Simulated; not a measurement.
# FeP: the cost of one run

Program: an electronic-structure code. Level of theory: DFT PBE, scalar-relativistic, plane waves, PAW. These are calculated values, not measurements.

## 1. Starting point

It takes space group Pnma (No. 62, orthorhombic). Conventional cell: a = 5.154 Å, b = 3.052 Å, c = 5.756 Å, α = 90.00°, β = 90.00°, γ = 90.00°. Around Fe (site symmetry m) lie 6 P at 2.22 to 2.34 Å. P (site symmetry m) has 6 Fe at 2.22 to 2.34 Å as nearest neighbours.

Structure file:

```
Fe P
1.0
     5.15407    0.00000    0.00000
     0.00000    3.05153    0.00000
     0.00000    0.00000    5.75551
Fe P
4 4
Cartesian
  5.1525 2.2886 1.1599
  0.0016 0.7629 4.5956
  2.5786 0.7629 4.0377
  2.5754 2.2886 1.7178
  4.1703 2.2886 3.2655
  0.9838 0.7629 2.4900
  3.5608 0.7629 0.3877
  1.5932 2.2886 5.3678
```

This cell comes from an earlier session at PBE: 11.315 Å³/atom at 0.00 GPa, on a 8×12×6 mesh.

## 2. Antiferromagnetic, in the cell as typed

Input file input.yaml:

```yaml
crystal:
  lattice:
    - [5.1540687394, 0.0, 0.0]
    - [0.0, 3.0515276312, 0.0]
    - [0.0, 0.0, 5.7555066322]
  atoms:
    - { symbol: Fe, position: [0.9996910323, 0.75, 0.2015349731], spin: 2.5 }
    - { symbol: Fe, position: [0.0003089677, 0.25, 0.7984650269], spin: -2.5 }
    - { symbol: Fe, position: [0.5003089677, 0.25, 0.7015349731], spin: 2.5 }
    - { symbol: Fe, position: [0.4996910323, 0.75, 0.2984650269], spin: -2.5 }
    - { symbol: P, position: [0.8091196895, 0.75, 0.5673701448] }
    - { symbol: P, position: [0.1908803105, 0.25, 0.4326298552] }
    - { symbol: P, position: [0.6908803105, 0.25, 0.0673701448] }
    - { symbol: P, position: [0.3091196895, 0.75, 0.9326298552] }
basis:
  ecutwfc: 420
  ecutrho_ratio: 4
kpoints:
  mp_grid: { grid: [8, 12, 6] }
hamiltonian:
  xc: pbe
scf:
  occupations: { method: gaussian, width: 0.05 }
  lower_state_search: "off"
output:
  forces: true
  stress: true
  eigenvalues: true
  populations: true
magnetization:
  spin_polarized: true
```

Command:

```sh
dft run input.yaml --threads 4 --pin off --max-ram 10240MiB --backend cpu --events-out ev --progress --plain --runs-dir out
```

What time and memory should one allow on 4 threads of Intel Xeon Platinum 8488C (Sapphire Rapids), shared host?

About 86 s, with a peak of 1.2 GiB.
